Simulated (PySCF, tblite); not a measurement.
# C₄H₈BrN₃Si: geometry, infrared bands and NMR shifts

Aim: predict the infrared bands and NMR shifts of C₄H₈BrN₃Si (`C[SiH](C)n1cc(Br)nn1`).

The runs use tblite 0.8.0 and PySCF 2.14.0, with density-fitted response routines of our own; the level of theory stands in each step. All values are computed, except where a source is named. Atoms are numbered from 0 throughout.

## 1. The starting structure

17 atoms, charge 0, multiplicity 1; geometry from: force field or distance geometry start.

Bonds of the start (Å): C0–Si1 1.86, Si1–C2 1.84, Si1–N3 1.78, N3–C4 1.35, C4–C5 1.38, C5–Br6 1.89, C5–N7 1.35, N7–N8 1.32, N8–N3 1.34, C0–H9 1.11, C0–H10 1.12, C0–H11 1.11, Si1–H12 1.51, C2–H13 1.12, C2–H14 1.11, C2–H15 1.11, C4–H16 1.10.

## 2. Optimising the geometry with GFN2-xTB

Job settings and geometry (Å):

```
{"job": {"kind": "relax", "xc": "GFN2-xTB", "basis": "xTB"}, "charge": 0, "multiplicity": 1}
C     -1.372300     1.594900    -0.443300
Si    -0.866700    -0.007000     0.364900
C     -2.010800    -1.411500     0.036400
N      0.843600    -0.345900    -0.013100
C      1.884600     0.400900     0.419300
C      3.023300    -0.190800    -0.089000
Br     4.801500     0.412800     0.157200
N      2.643300    -1.282200    -0.784300
N      1.325900    -1.376300    -0.729800
H     -2.407400     1.556700    -0.847400
H     -0.664400     1.719800    -1.300000
H     -1.252200     2.418100     0.294300
H     -0.919000     0.226800     1.851500
H     -3.026500    -1.057200     0.337900
H     -2.035400    -1.714700    -1.027600
H     -1.776700    -2.242100     0.733900
H      1.802200     1.309700     1.029400
```

On the command line:

```bash
OMP_NUM_THREADS=1 python probes_run.py task.json out
```

The driver reads the jobs from task.json and runs them one after another.

What it wrote:

```text
step      E/eV     max force
  0    -740.09282    2.107
  1    -740.27540    0.714
  2    -740.32526    0.509
  3    -740.36409    0.479
  4    -740.39339    0.442
  5    -740.41039    0.305
  6    -740.42512    0.413
  7    -740.43759    0.307
  8    -740.44499    0.237
  9    -740.45043    0.163
 10    -740.45476    0.179
 11    -740.45825    0.165
 12    -740.46128    0.163
 13    -740.46448    0.152
 14    -740.46799    0.154
 15    -740.47133    0.182
 16    -740.47445    0.239
 17    -740.47794    0.249
 18    -740.48207    0.192
 19    -740.48618    0.183
 20    -740.48951    0.150
 21    -740.49214    0.145
 22    -740.49497    0.160
 23    -740.49881    0.178
 24    -740.50317    0.173
 25    -740.50715    0.146
 26    -740.51056    0.157
 27    -740.51372    0.166
 28    -740.51671    0.147
 29    -740.51921    0.116
 30    -740.52091    0.118
 31    -740.52194    0.089
 32    -740.52265    0.073
 33    -740.52330    0.071
 34    -740.52407    0.080
 35    -740.52510    0.102
 36    -740.52640    0.094
 37    -740.52767    0.086
 38    -740.52855    0.063
 39    -740.52901    0.043
 40    -740.52930    0.045
 41    -740.52956    0.039
 42    -740.52985    0.052
 43    -740.53015    0.059
 44    -740.53042    0.051
 45    -740.53063    0.047
 46    -740.53079    0.033
 47    -740.53091    0.031
 48    -740.53100    0.027
 49    -740.53108    0.031
 50    -740.53122    0.042
 51    -740.53149    0.072
 52    -740.53196    0.100
 53    -740.53263    0.101
 54    -740.53335    0.064
 55    -740.53393    0.066
 56    -740.53442    0.067
 57    -740.53520    0.114
 58    -740.53646    0.139
 59    -740.53777    0.111
 60    -740.53707    0.240
 61    -740.53965    0.077
 62    -740.54033    0.067
 63    -740.54167    0.072
 64    -740.54213    0.073
 65    -740.54272    0.061
 66    -740.54305    0.057
 67    -740.54343    0.042
 68    -740.54369    0.049
 69    -740.54393    0.047
 70    -740.54416    0.068
 71    -740.54440    0.047
 72    -740.54464    0.027
 73    -740.54474    0.027
 74    -740.54493    0.040
 75    -740.54528    0.057
 76    -740.54571    0.051
 77    -740.54599    0.045
 78    -740.54577    0.072
 79    -740.54619    0.031
 80    -740.54625    0.028
 81    -740.54647    0.042
 82    -740.54660    0.053
 83    -740.54703    0.065
 84    -740.54741    0.051
 85    -740.54772    0.031
 86    -740.54787    0.028
 87    -740.54798    0.024
 88    -740.54808    0.024
 89    -740.54815    0.017
 90    -740.54819    0.019
 91    -740.54822    0.017
 92    -740.54828    0.019
 93    -740.54836    0.023
 94    -740.54846    0.018
 95    -740.54852    0.017
 96    -740.54856    0.016
 97    -740.54858    0.015
 98    -740.54861    0.015
 99    -740.54865    0.015
100    -740.54869    0.016
101    -740.54874    0.013
102    -740.54878    0.014
103    -740.54881    0.015
104    -740.54884    0.017
105    -740.54886    0.014
106    -740.54888    0.012
107    -740.54891    0.015
108    -740.54896    0.018
109    -740.54903    0.026
110    -740.54910    0.024
111    -740.54917    0.016
112    -740.54920    0.012
113    -740.54921    0.014
114    -740.54922    0.009
```

Step by step: (not every step is listed)

```
step  energy from step 0 (eV)  largest force (eV/Å)
   0                   0.0000                2.1073
   1                  -0.1826                0.7144
   2                  -0.2324                0.5095
   3                  -0.2713                0.4786
   4                  -0.3006                0.4420
   5                  -0.3176                0.3053
   6                  -0.3323                0.4130
   7                  -0.3448                0.3070
   8                  -0.3522                0.2369
  18                  -0.3893                0.1922
  28                  -0.4239                0.1466
  38                  -0.4357                0.0632
  48                  -0.4382                0.0269
  58                  -0.4436                0.1395
  68                  -0.4509                0.0487
  78                  -0.4529                0.0719
  88                  -0.4553                0.0239
  98                  -0.4558                0.0153
 108                  -0.4561                0.0182
 109                  -0.4562                0.0262
 110                  -0.4563                0.0240
 111                  -0.4564                0.0161
 112                  -0.4564                0.0122
 113                  -0.4564                0.0143
 114                  -0.4564                0.0086
```

Distances of close pairs at the start and the end, largest changes first:

```
   bond  before (Å)  after (Å)  change (Å)
  N7–N8       1.322      1.272      -0.050
 Si1–C2       1.841      1.887      +0.046
Si1–H12       1.506      1.469      -0.037
 C0–Si1       1.864      1.898      +0.034
 C2–H13       1.117      1.085      -0.032
 C0–H10       1.118      1.087      -0.031
 C4–H16       1.098      1.068      -0.030
  C0–H9       1.112      1.085      -0.027
```

The next job starts from the end point, and lists it.

## 3. Vibrational analysis with GFN2-xTB

Job settings and geometry (Å):

```
{"job": {"kind": "ir", "xc": "GFN2-xTB", "basis": "xTB"}, "charge": 0, "multiplicity": 1}
C     -1.399729     1.649835    -0.453631
Si    -0.944128     0.085661     0.519443
C     -1.848405    -1.468487    -0.053018
N      0.776237    -0.236552     0.169302
C      1.877656     0.466090     0.507927
C      2.921524    -0.240142    -0.046805
Br     4.748768     0.147666     0.016661
N      2.415256    -1.314453    -0.683088
N      1.150374    -1.301811    -0.548912
H     -2.429457     1.936304    -0.266258
H     -1.291633     1.493144    -1.524330
H     -0.771241     2.493890    -0.181539
H     -0.966063     0.313620     1.970109
H     -2.920842    -1.371426     0.083380
H     -1.655690    -1.661548    -1.104905
H     -1.516854    -2.342775     0.498981
H      1.847229     1.363014     1.086774
```

What it wrote:

```text
mode    cm-1     km/mol
  1       9.3      2.47
  2      61.3      1.38
  3      88.7      0.27
  4      89.4      0.12
  5     113.1      0.09
  6     148.7      0.55
  7     174.9      1.66
  8     201.2      3.83
  9     272.5     10.05
 10     285.7      2.48
 11     312.6     11.89
 12     487.4     60.39
 13     603.4     93.51
 14     621.3     12.39
 15     659.0     72.50
 16     691.0      3.01
 17     710.2     57.08
 18     773.3      3.06
 19     774.3      0.97
 20     799.6      1.71
 21     839.0    116.86
 22     841.9    201.31
 23     859.9    290.33
 24     965.2     24.11
 25    1011.7     43.55
 26    1046.0     55.67
 27    1163.7    117.82
 28    1246.7     54.35
 29    1359.6     61.07
 30    1368.6     35.13
 31    1371.7     16.64
 32    1377.9     89.56
 33    1454.0      0.39
 34    1455.4      6.03
 35    1460.9      1.90
 36    1468.7      1.83
 37    1474.6      1.86
 38    2221.6    272.23
 39    3027.8     13.57
 40    3032.8     19.18
 41    3039.1     13.38
 42    3048.4      5.68
 43    3051.9     12.98
 44    3057.0     33.20
 45    3205.9      8.21
```

Which atoms move in the most intense modes:

```
cm⁻¹  km/mol                                   atoms
 603    93.5                                H12 83 %
 659    72.5                                H12 72 %
 839   116.9  H14 22 %, H10 19 %, H15 15 %, H11 11 %
 842   201.3   Si1 31 %, H15 18 %, H11 16 %, C2 14 %
 860   290.3             H13 24 %, H9 18 %, Si1 10 %
1164   117.8              N3 50 %, N8 32 %, H16 13 %
1378    89.6               N3 40 %, C4 29 %, C5 21 %
2222   272.2                                H12 97 %
```

## 4. Shielding tensors: PBE0/pcSseg-1

The job, as its differences from that of step 3:

```diff
@@ -1,2 +1,2 @@
-{"job": {"kind": "ir", "xc": "GFN2-xTB", "basis": "xTB"}, "charge": 0, "multiplicity": 1}
+{"job": {"kind": "nmr", "xc": "PBE0", "basis": "pcSseg-1"}, "charge": 0, "multiplicity": 1}
 C     -1.399729     1.649835    -0.453631
```

With the program's defaults for keys left out, this is: GIAO PBE0/pcSseg-1 NMR shielding, non-relativistic, gas phase.

What it wrote:

```text
coarse grid: 69600 points
cycle   1  E = -3183.9590798522  dE =  2.116e-01  |g| = 8.485e-01  |ddm| = 4.113e+00
cycle   2  E = -3183.9407065272  dE =  1.837e-02  |g| = 6.861e-01  |ddm| = 9.863e-01
cycle   3  E = -3184.0145448464  dE = -7.384e-02  |g| = 2.786e-01  |ddm| = 7.171e-01
cycle   4  E = -3184.0288923559  dE = -1.435e-02  |g| = 9.850e-02  |ddm| = 2.592e-01
cycle   5  E = -3184.0308874577  dE = -1.995e-03  |g| = 2.089e-02  |ddm| = 9.613e-02
cycle   6  E = -3184.0309764872  dE = -8.903e-05  |g| = 6.003e-03  |ddm| = 2.065e-02
cycle   7  E = -3184.0309841039  dE = -7.617e-06  |g| = 1.789e-03  |ddm| = 6.058e-03
final grid: 145784 points
cycle   8  E = -3184.0310048446  dE =  1.196e-06  |g| = 2.871e-03  |ddm| = 4.402e-03
cycle   9  E = -3184.0310002689  dE =  4.576e-06  |g| = 5.267e-03  |ddm| = 6.871e-03
cycle  10  E = -3184.0310067526  dE = -6.484e-06  |g| = 5.156e-04  |ddm| = 4.572e-03
cycle  11  E = -3184.0310068091  dE = -5.649e-08  |g| = 8.313e-05  |ddm| = 4.121e-04
cycle  12  E = -3184.0310068102  dE = -1.150e-09  |g| = 1.518e-05  |ddm| = 5.941e-05
cycle  13  E = -3184.0310068103  dE = -4.275e-11  |g| = 5.497e-06  |ddm| = 1.754e-05
converged SCF energy = -3184.0310068103

GIAO shielding tensors (ppm)
atom      isotropic    diamagn.    paramagn.     s11        s22        s33       span
  0 C      186.366     255.200     -68.834    178.559    187.472    193.067     14.508
  1 Si     350.260     881.992    -531.732    312.707    349.458    388.615     75.907
  2 C      190.518     254.002     -63.484    185.293    191.452    194.808      9.515
  3 N       -5.410     328.599    -334.009   -144.670    -11.722    140.160    284.830
  4 C       52.372     250.289    -197.917    -35.689     52.103    140.702    176.391
  5 C       42.549     258.263    -215.714    -27.268     71.501     83.414    110.682
  6 Br    2209.773    3120.080    -910.308   1687.882   2002.224   2939.212   1251.330
  7 N     -125.646     330.155    -455.801   -361.759   -185.319    170.141    531.900
  8 N     -143.024     320.622    -463.646   -417.270   -137.442    125.641    542.911
  9 H       31.465      29.458       2.007     26.780     28.370     39.245     12.464
 10 H       31.205      31.934      -0.729     27.239     29.194     37.183      9.944
 11 H       31.105      31.671      -0.566     25.789     29.512     38.012     12.223
 12 H       26.203      30.202      -3.999     22.774     24.831     31.003      8.229
 13 H       31.464      28.932       2.533     26.618     28.626     39.149     12.531
 14 H       30.306      31.414      -1.108     25.721     28.153     37.044     11.323
 15 H       30.697      30.375       0.322     25.941     27.958     38.192     12.251
 16 H       24.037      31.565      -7.528     20.962     22.169     28.980      8.018
```

Run time: 2.1 min. Hardware: 1 thread, shared host.

Shifts follow as δ = σ(reference) − σ, with reference shieldings (ppm) from runs at the same level and on the same kind of geometry: 1H TMS 31.72, 13C TMS 186.9, 29Si TMS 349.2, 15N NH3 267.7, 79Br HBr 2622. The references are single molecules in the gas phase, so shifts against H2O, NH3, PH3, H3PO4 or CFCl3 are not on the usual liquid scales and can be off by tens of ppm. Atoms listed in one row are averaged.

```
                      atoms                                         environment  σ (ppm)  δ (ppm)  δ scaled to CDCl3
                         C5                     aromatic carbon bearing bromine     42.5    144.4              124.1
                         C4                 aromatic CH next to a ring nitrogen     52.4    134.6              129.4
                     C0, C2                          methyl carbon bonded to Si    188.4     -1.5               -3.4
                        H16  hydrogen on an aromatic CH next to a ring nitrogen    24.04     7.68               7.35
                        H12              hydrogen on a silicon bonded to 2 C, N    26.20     5.51                  –
H9, H10, H11, H13, H14, H15            hydrogen on a methyl carbon bonded to Si    31.04     0.68               0.74
                        Si1                         silicon bonded to 2 C, N, H    350.3     -1.1                  –
                         N8                  pyridine-type nitrogen of an azole   -143.0    410.8                  –
                         N7                  pyridine-type nitrogen of an azole   -125.6    393.4                  –
                         N3                          pyrrole-type ring nitrogen     -5.4    273.1                  –
                        Br6                                 bromine bonded to C     2210      412                  –
```

The scaled column applies a straight-line fit of computed shieldings to shifts measured in CDCl3, with any fitted terms for Cl, Br or S neighbours (root-mean-square error 0.16 ppm for H, 1.9 ppm for C).

The run also stored atomic charges by several schemes (e):

```
 atoms  Mulliken    IAO  Hirshfeld  ESP fit
C0, C2     -0.63  -0.72      -0.21    -0.62
   Si1      0.92   1.05       0.44     0.69
    N3     -0.53  -0.23      -0.05     0.45
    C4      0.21  -0.13      -0.03    -0.52
    C5      0.06  -0.05      -0.01     0.25
   Br6     -0.07   0.05      -0.01    -0.04
    N7     -0.24  -0.18      -0.14    -0.30
    N8     -0.04  -0.11      -0.06    -0.25
```

Mayer bond orders: C0–Si1 0.97, Si1–C2 1.00, Si1–N3 0.68, N3–C4 1.17, C4–C5 1.36, C5–Br6 1.03, C5–N7 1.32, N7–N8 1.49, N8–N3 1.16.

Ring of atoms N3, C4, C5, N7, N8: NICS(0) -12.5, NICS(1) -13.0, NICS(1)zz -32.0 ppm (means of both faces).

## 5. Results

```
                                                               quantity                    value
                              strongest single infrared mode (GFN2-xTB)     860 cm⁻¹, 290 km/mol
                                           zero-point energy (GFN2-xTB)            74.8 kcal/mol
13C shifts against TMS (PBE0/pcSseg-1, means over atoms taken as alike)   144.4, 134.6, -1.5 ppm
 1H shifts against TMS (PBE0/pcSseg-1, means over atoms taken as alike)     7.68, 5.51, 0.68 ppm
                                29Si shifts against TMS (PBE0/pcSseg-1)                 -1.1 ppm
                                 15N shifts against NH3 (PBE0/pcSseg-1)  410.8, 393.4, 273.1 ppm
                                79Br shifts against HBr (PBE0/pcSseg-1)                  412 ppm
```

Over 114 steps the energy fell by 0.456 eV; of the close pairs, N7–N8 changed most, 1.322 to 1.272 Å. No mode is imaginary among the 45: a minimum at this level. The strongest single mode, at 860 cm⁻¹, is spread over many atoms; the largest shares are those of H13, H9. Unscaled tight-binding wavenumbers are off by several per cent, some by more. Its intensities can rank the bands wrongly. C5 stands next to heavy halogen, whose spin-orbit shielding this run leaves out, so the computed shift lies too far downfield, most of all for carbon beside Br or I. At PBE0/pcSseg-1: The widest tensor belongs to Br6: span 1251 ppm, with a paramagnetic part of -910 ppm. NICS(1)zz of -32 ppm above the planar ring from N3 marks a diatropic (aromatic) ring current. Spin-orbit coupling is left out, which matters for shieldings and couplings at and beside the heavy atoms.
